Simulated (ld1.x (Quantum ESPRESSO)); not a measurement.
# A PAW potential for V, from input to tests

Do these settings give a usable potential? It is generated, then checked for transferability, scattering, ghosts and hardness.

Program: ld1.x (Quantum ESPRESSO) 7.5. Reference atom: PBE, scalar-relativistic, spherical and spin-unpolarised. All values are calculated.

### Step 1. Settings

The settings as typed:

| Quantity | Value |
| --- | --- |
| element | vanadium (V, Z = 23) |
| type | PAW |
| frozen core | [Ne] 3s2 |
| valence charge | 11 |
| reference configuration | 3p6 3d3 4s1 4p0 (charge +1) |
| partial waves | 4s (bound): rcut 2.45, rcutus 2.65 bohr; 4s channel at 1.2 Ry: rcut 2.45, rcutus 2.65 bohr; 3p (bound): rcut 1.50, rcutus 1.85 bohr; 4p (bound, empty): rcut 1.50, rcutus 1.85 bohr; 3d (bound): rcut 0.90, rcutus 1.20 bohr; 3d channel at -0.45 Ry: rcut 0.90, rcutus 1.20 bohr |
| local potential | all-electron potential smoothed inside 1.20 bohr (lloc = -1) |
| core correction | Bessel-smoothed model core inside 0.70 bohr |
| augmentation charge | BG, radius 0.90 bohr |

The outer shells as boxes (Hund's rule for the drawing; the calculation is spin-unpolarised):

```
[Ne] core
3s [↑↓]
3p [↑↓][↑↓][↑↓]
3d [↑ ][↑ ][↑ ][  ][  ]
4s [↑ ]
4p [  ][  ][  ]
```

The nodes and maxima of the atom's own shells, from an earlier all-electron run, set the scale for the radii.

All-electron outer shells of the reference configuration (PBE, scalar-relativistic, ld1.x):

```
shell  level (eV)  outermost node (bohr)  outermost maximum (bohr)
   2p     -510.70                      –                      0.21
   3s      -77.83                   0.38                      0.82
   3p      -51.65                   0.35                      0.84
   3d      -12.63                      –                      0.90
   4s      -10.90                   1.17                      2.59
   4p       -6.83                   1.29                      3.20
```

### Step 2. The generation run

The input, V.in:

```
 &input
   title='V', zed=23., rel=1, dft='PBE', iswitch=3,
   config='[Ar] 3d3 4s1 4p0',
   nld=3, rlderiv=2.90, eminld=-6.0, emaxld=5.0, deld=0.02
 /
 &inputp
   pseudotype=3, lpaw=.true., tm=.true., lloc=-1, rcloc=1.20,
   nlcc=.true., new_core_ps=.true., rcore=0.70,
   which_augfun='BG', rmatch_augfun=0.90,
   file_pseudopw='V.UPF', file_wfcaegen='ae.wfc', file_wfcncgen='nc.wfc', file_beta='beta', file_chi='chi', file_wfcusgen='us.wfc'
 /
6
4S  1  0   1.00   0.00  2.45  2.65  0.0
4S  1  0   0.00   1.20  2.45  2.65  0.0
3P  2  1   6.00   0.00  1.50  1.85  0.0
4P  3  1   0.00   0.00  1.50  1.85  0.0
3D  3  2   3.00   0.00  0.90  1.20  0.0
3D  3  2   0.00  -0.45  0.90  1.20  0.0
 &test
   configts(1)='3p6 3d3 4s1 4p0'
 /
```

The run is started by

```console
ld1.x < V.in > V.out
```

The output, V.out (without the banner and most projector matrices):

```text
     Program LD1 v.7.5
     --------------------------- All-electron run ----------------------------

     V
     scalar relativistic calculation

     atomic number is 23.00
     dft =PBE   lsd =0 sic =0 latt =0  beta=0.20 tr2=1.0E-14
     Exchange-correlation= PBE
                           (   1   4   3   4   0   0   0)
     mesh =1181 r(mesh) = 100.93793 a.u. xmin = -7.00 dx = 0.01250
     1 Ry =  13.60569312 eV, c = 137.03599908

     n l     nl                  e(Ry)          e(Ha)          e(eV)
     1 0     1S 1( 2.00)      -394.8615      -197.4308     -5372.3651
     2 0     2S 1( 2.00)       -44.8464       -22.4232      -610.1663
     2 1     2P 1( 6.00)       -37.5357       -18.7678      -510.6988
     3 0     3S 1( 2.00)        -5.7207        -2.8604       -77.8346
     3 1     3P 1( 6.00)        -3.7962        -1.8981       -51.6505
     3 2     3D 1( 3.00)        -0.9285        -0.4642       -12.6326
     4 0     4S 1( 1.00)        -0.8012        -0.4006       -10.9002
     4 1     4P 1( 0.00)        -0.5023        -0.2512        -6.8345

     final scf error:  4.0E-15 reached in  22 iterations

     Etot =   -1897.444328 Ry,    -948.722164 Ha,  -25816.045246 eV

     Ekin =    1915.055809 Ry,     957.527904 Ha,   26055.661649 eV
     Encl =   -4504.197628 Ry,   -2252.098814 Ha,  -61282.730690 eV
     Eh   =     781.589483 Ry,     390.794741 Ha,   10634.066648 eV
     Exc  =     -89.891992 Ry,     -44.945996 Ha,   -1223.042853 eV

     normalization and overlap integrals

     s(1S/1S) =  1.000000  <r> =   0.0664  <r2> =    0.0059  r(max) =   0.0435
     s(2S/2S) =  1.000000  <r> =   0.3082  <r2> =    0.1123  r(max) =   0.2565
     s(2P/2P) =  1.000000  <r> =   0.2741  <r2> =    0.0926  r(max) =   0.2074
     s(3S/3S) =  1.000000  <r> =   0.9489  <r2> =    1.0389  r(max) =   0.8204
     s(3P/3P) =  1.000000  <r> =   1.0167  <r2> =    1.2183  r(max) =   0.8411
     s(3D/3D) =  1.000000  <r> =   1.3832  <r2> =    2.5165  r(max) =   0.8954
     s(4S/4S) =  1.000000  <r> =   3.0431  <r2> =   10.5559  r(max) =   2.5909
     s(4P/4P) =  1.000000  <r> =   3.7888  <r2> =   16.4498  r(max) =   3.2043

     ------------------------ End of All-electron run ------------------------

     --------------------- Generating PAW atomic setup --------------------

      Generating local potential from pseudized AE potential:
      Matching radius rcloc =   1.2000

      Local pseudo, rcloc= 1.209 Estimated cut-off energy=    16.60 Ry

      Computing core charge for nlcc:

       r > 0.71 : true rho core
      Core charge pseudized with two Bessel functions
      Integrated core pseudo-charge :   3.40
      Wfc-us  4S rcutus= 2.623  Estimated cut-off energy=     6.47 Ry
      Wfc-us  4S rcutus= 2.623  Estimated cut-off energy=    10.80 Ry
      Wfc-us  3P rcutus= 1.849  Estimated cut-off energy=    25.04 Ry
      Wfc-us  4P rcutus= 1.849  Estimated cut-off energy=    47.61 Ry
      Wfc-us  3D rcutus= 1.209  Estimated cut-off energy=    77.32 Ry
      Wfc-us  3D rcutus= 1.209  Estimated cut-off energy=    78.93 Ry

     Required augmentation: BG   radius:    0.900000
     Message from routine us2paw:
     WARNING: using Bloechl style augmentation functions is not a good idea, as analytical overlap are not implemented in pwscf: use BESSEL or GAUSS instead.
     Message from routine us2paw:
     WARNING: using Bloechl style augmentation functions is not a good idea, as analytical overlap are not implemented in pwscf: use BESSEL or GAUSS instead.
     Message from routine us2paw:
     WARNING: using Bloechl style augmentation functions is not a good idea, as analytical overlap are not implemented in pwscf: use BESSEL or GAUSS instead.
     Message from routine us2paw:
     WARNING: using Bloechl style augmentation functions is not a good idea, as analytical overlap are not implemented in pwscf: use BESSEL or GAUSS instead.
     [... 1 repeated line left out ...]
     WARNING: using Bloechl style augmentation functions is not a good idea, as analytical overlap are not implemented in pwscf: use BESSEL or GAUSS instead.
     [... 1 repeated line left out ...]
     WARNING: using Bloechl style augmentation functions is not a good idea, as analytical overlap are not implemented in pwscf: use BESSEL or GAUSS instead.
     [... 1 repeated line left out ...]
     WARNING: using Bloechl style augmentation functions is not a good idea, as analytical overlap are not implemented in pwscf: use BESSEL or GAUSS instead.
     [... 1 repeated line left out ...]
     WARNING: using Bloechl style augmentation functions is not a good idea, as analytical overlap are not implemented in pwscf: use BESSEL or GAUSS instead.
     [... 1 repeated line left out ...]
     WARNING: using Bloechl style augmentation functions is not a good idea, as analytical overlap are not implemented in pwscf: use BESSEL or GAUSS instead.
     [... 1 repeated line left out ...]
     WARNING: using Bloechl style augmentation functions is not a good idea, as analytical overlap are not implemented in pwscf: use BESSEL or GAUSS instead.
     [... 1 repeated line left out ...]
     WARNING: using Bloechl style augmentation functions is not a good idea, as analytical overlap are not implemented in pwscf: use BESSEL or GAUSS instead.
     [... 1 repeated line left out ...]
     WARNING: using Bloechl style augmentation functions is not a good idea, as analytical overlap are not implemented in pwscf: use BESSEL or GAUSS instead.
     [... 1 repeated line left out ...]
     WARNING: using Bloechl style augmentation functions is not a good idea, as analytical overlap are not implemented in pwscf: use BESSEL or GAUSS instead.
     [... 1 repeated line left out ...]
     WARNING: using Bloechl style augmentation functions is not a good idea, as analytical overlap are not implemented in pwscf: use BESSEL or GAUSS instead.
     [... 1 repeated line left out ...]
     WARNING: using Bloechl style augmentation functions is not a good idea, as analytical overlap are not implemented in pwscf: use BESSEL or GAUSS instead.
     [... 1 repeated line left out ...]
     WARNING: using Bloechl style augmentation functions is not a good idea, as analytical overlap are not implemented in pwscf: use BESSEL or GAUSS instead.
     [... 1 repeated line left out ...]
     WARNING: using Bloechl style augmentation functions is not a good idea, as analytical overlap are not implemented in pwscf: use BESSEL or GAUSS instead.
     [... 1 repeated line left out ...]
     WARNING: using Bloechl style augmentation functions is not a good idea, as analytical overlap are not implemented in pwscf: use BESSEL or GAUSS instead.
     [... 1 repeated line left out ...]
     WARNING: using Bloechl style augmentation functions is not a good idea, as analytical overlap are not implemented in pwscf: use BESSEL or GAUSS instead.
     [... 1 repeated line left out ...]
     WARNING: using Bloechl style augmentation functions is not a good idea, as analytical overlap are not implemented in pwscf: use BESSEL or GAUSS instead.
     [... 1 repeated line left out ...]
     WARNING: using Bloechl style augmentation functions is not a good idea, as analytical overlap are not implemented in pwscf: use BESSEL or GAUSS instead.
     [... 1 repeated line left out ...]
     WARNING: using Bloechl style augmentation functions is not a good idea, as analytical overlap are not implemented in pwscf: use BESSEL or GAUSS instead.
     [... 1 repeated line left out ...]
     WARNING: using Bloechl style augmentation functions is not a good idea, as analytical overlap are not implemented in pwscf: use BESSEL or GAUSS instead.
     [... 1 repeated line left out ...]
     WARNING: using Bloechl style augmentation functions is not a good idea, as analytical overlap are not implemented in pwscf: use BESSEL or GAUSS instead.
     [... 1 repeated line left out ...]
     WARNING: using Bloechl style augmentation functions is not a good idea, as analytical overlap are not implemented in pwscf: use BESSEL or GAUSS instead.
     [... 1 repeated line left out ...]
     WARNING: using Bloechl style augmentation functions is not a good idea, as analytical overlap are not implemented in pwscf: use BESSEL or GAUSS instead.
     Gaussians generated with zeta:    38.199267

     Estimated PAW energy = -169.546491 Ryd

     The PAW screened D coefficients
     0.97581     1.17548     0.00000     0.00000     0.00000     0.00000
     1.17548     1.46059     0.00000     0.00000     0.00000     0.00000
     0.00000     0.00000    -1.63725     0.93672     0.00000     0.00000
     0.00000     0.00000     0.93672     0.46502     0.00000     0.00000
     0.00000     0.00000     0.00000     0.00000    -1.19337    -0.85142
     0.00000     0.00000     0.00000     0.00000    -0.85142    -0.60594

     The PAW descreened D coefficients (US)
    -2.85436    -3.44961     0.00000     0.00000     0.00000     0.00000
    -3.44961    -4.10380     0.00000     0.00000     0.00000     0.00000
     0.00000     0.00000    15.15664    -3.88378     0.00000     0.00000
     0.00000     0.00000    -3.88378    -6.59438     0.00000     0.00000
     0.00000     0.00000     0.00000     0.00000     3.40584     2.57513
     0.00000     0.00000     0.00000     0.00000     2.57513     1.94502

     ------------------- End of pseudopotential generation -------------------

     [... the all-electron block is printed once more ...]


     Computing logarithmic derivative in   2.91764
     Computing logarithmic derivative in   2.91764
     Computing the partial wave expansion
     R is outside the sphere for l=    0 j= 0.00
     R is outside the sphere for l=    0 j= 0.00
     R is outside the sphere for l=    1 j= 0.00
     R is outside the sphere for l=    1 j= 0.00
     R is outside the sphere for l=    2 j= 0.00
     R is outside the sphere for l=    2 j= 0.00

     ---------------------- Testing the pseudopotential ----------------------

     V
     scalar relativistic calculation

     atomic number is 23.00   valence charge is 11.00
     dft = SLA  PW   PBX  PBC   lsd =0 sic =0 latt =0  beta=0.20 tr2=1.0E-14
     mesh =1181 r(mesh) = 100.93793 xmin = -7.00 dx = 0.01250

     n l     nl             e AE (Ry)        e PS (Ry)    De AE-PS (Ry)
     2 1     3P   1( 6.00)       -3.79624       -3.79624        0.00000
     3 2     3D   1( 3.00)       -0.92848       -0.92848        0.00000
     1 0     4S   1( 1.00)       -0.80115       -0.80115        0.00000
     3 1     4P   1( 0.00)       -0.50232       -0.50232       -0.00000

     eps = 2.7E-15  iter =  6

     Etot =   -1897.444328 Ry,    -948.722164 Ha,  -25816.045246 eV
     Etotps =  -169.546486 Ry,     -84.773243 Ha,   -2306.797458 eV

     Ekin =     127.690598 Ry,      63.845299 Ha,    1737.319086 eV
     Encl =    -280.093547 Ry,    -140.046773 Ha,   -3810.866841 eV
     Ehrt =      72.748455 Ry,      36.374227 Ha,     989.793152 eV
     Ecxc =     -89.891992 Ry,     -44.945996 Ha,   -1223.042855 eV
     (Ecc =      -5.022556 Ry,      -2.511278 Ha,     -68.335357 eV)

     ---------------------- End of pseudopotential test ----------------------
```

Wall time 1.7 s (1 thread, shared host). This counts the later configuration tests of the new file too.

Partial waves on a coarse radial grid (AE all-electron, PS pseudo):

```csv
r (bohr),4s AE,4s PS,3d AE,3d PS
0.132,0.1082,0.0354,0.0756,0.0113
0.265,0.1468,0.0714,0.2879,0.0829
0.398,-0.0460,0.1081,0.5066,0.2371
0.530,-0.2180,0.1455,0.6697,0.4424
0.663,-0.2944,0.1843,0.7722,0.6400
0.795,-0.2799,0.2240,0.8197,0.7716
0.928,-0.2040,0.2650,0.8275,0.8212
1.060,-0.0962,0.3065,0.8089,0.8101
1.193,0.0241,0.3487,0.7744,0.7744
1.325,0.1419,0.3905,0.7314,0.7314
1.458,0.2513,0.4319,0.6841,0.6841
1.590,0.3467,0.4714,0.6360,0.6360
1.723,0.4281,0.5088,0.5882,0.5882
1.855,0.4942,0.5429,0.5426,0.5426
1.988,0.5467,0.5732,0.4989,0.4989
2.120,0.5859,0.5985,0.4582,0.4582
2.252,0.6136,0.6184,0.4202,0.4202
2.385,0.6313,0.6326,0.3846,0.3846
2.518,0.6402,0.6403,0.3516,0.3516
2.650,0.6414,0.6414,0.3213,0.3213
2.782,0.6361,0.6361,0.2933,0.2933
2.915,0.6255,0.6255,0.2673,0.2673
3.048,0.6104,0.6104,0.2433,0.2433
3.180,0.5919,0.5919,0.2213,0.2213
3.312,0.5706,0.5706,0.2012,0.2012
3.445,0.5472,0.5472,0.1825,0.1825
```

[end of part 1 of 2]
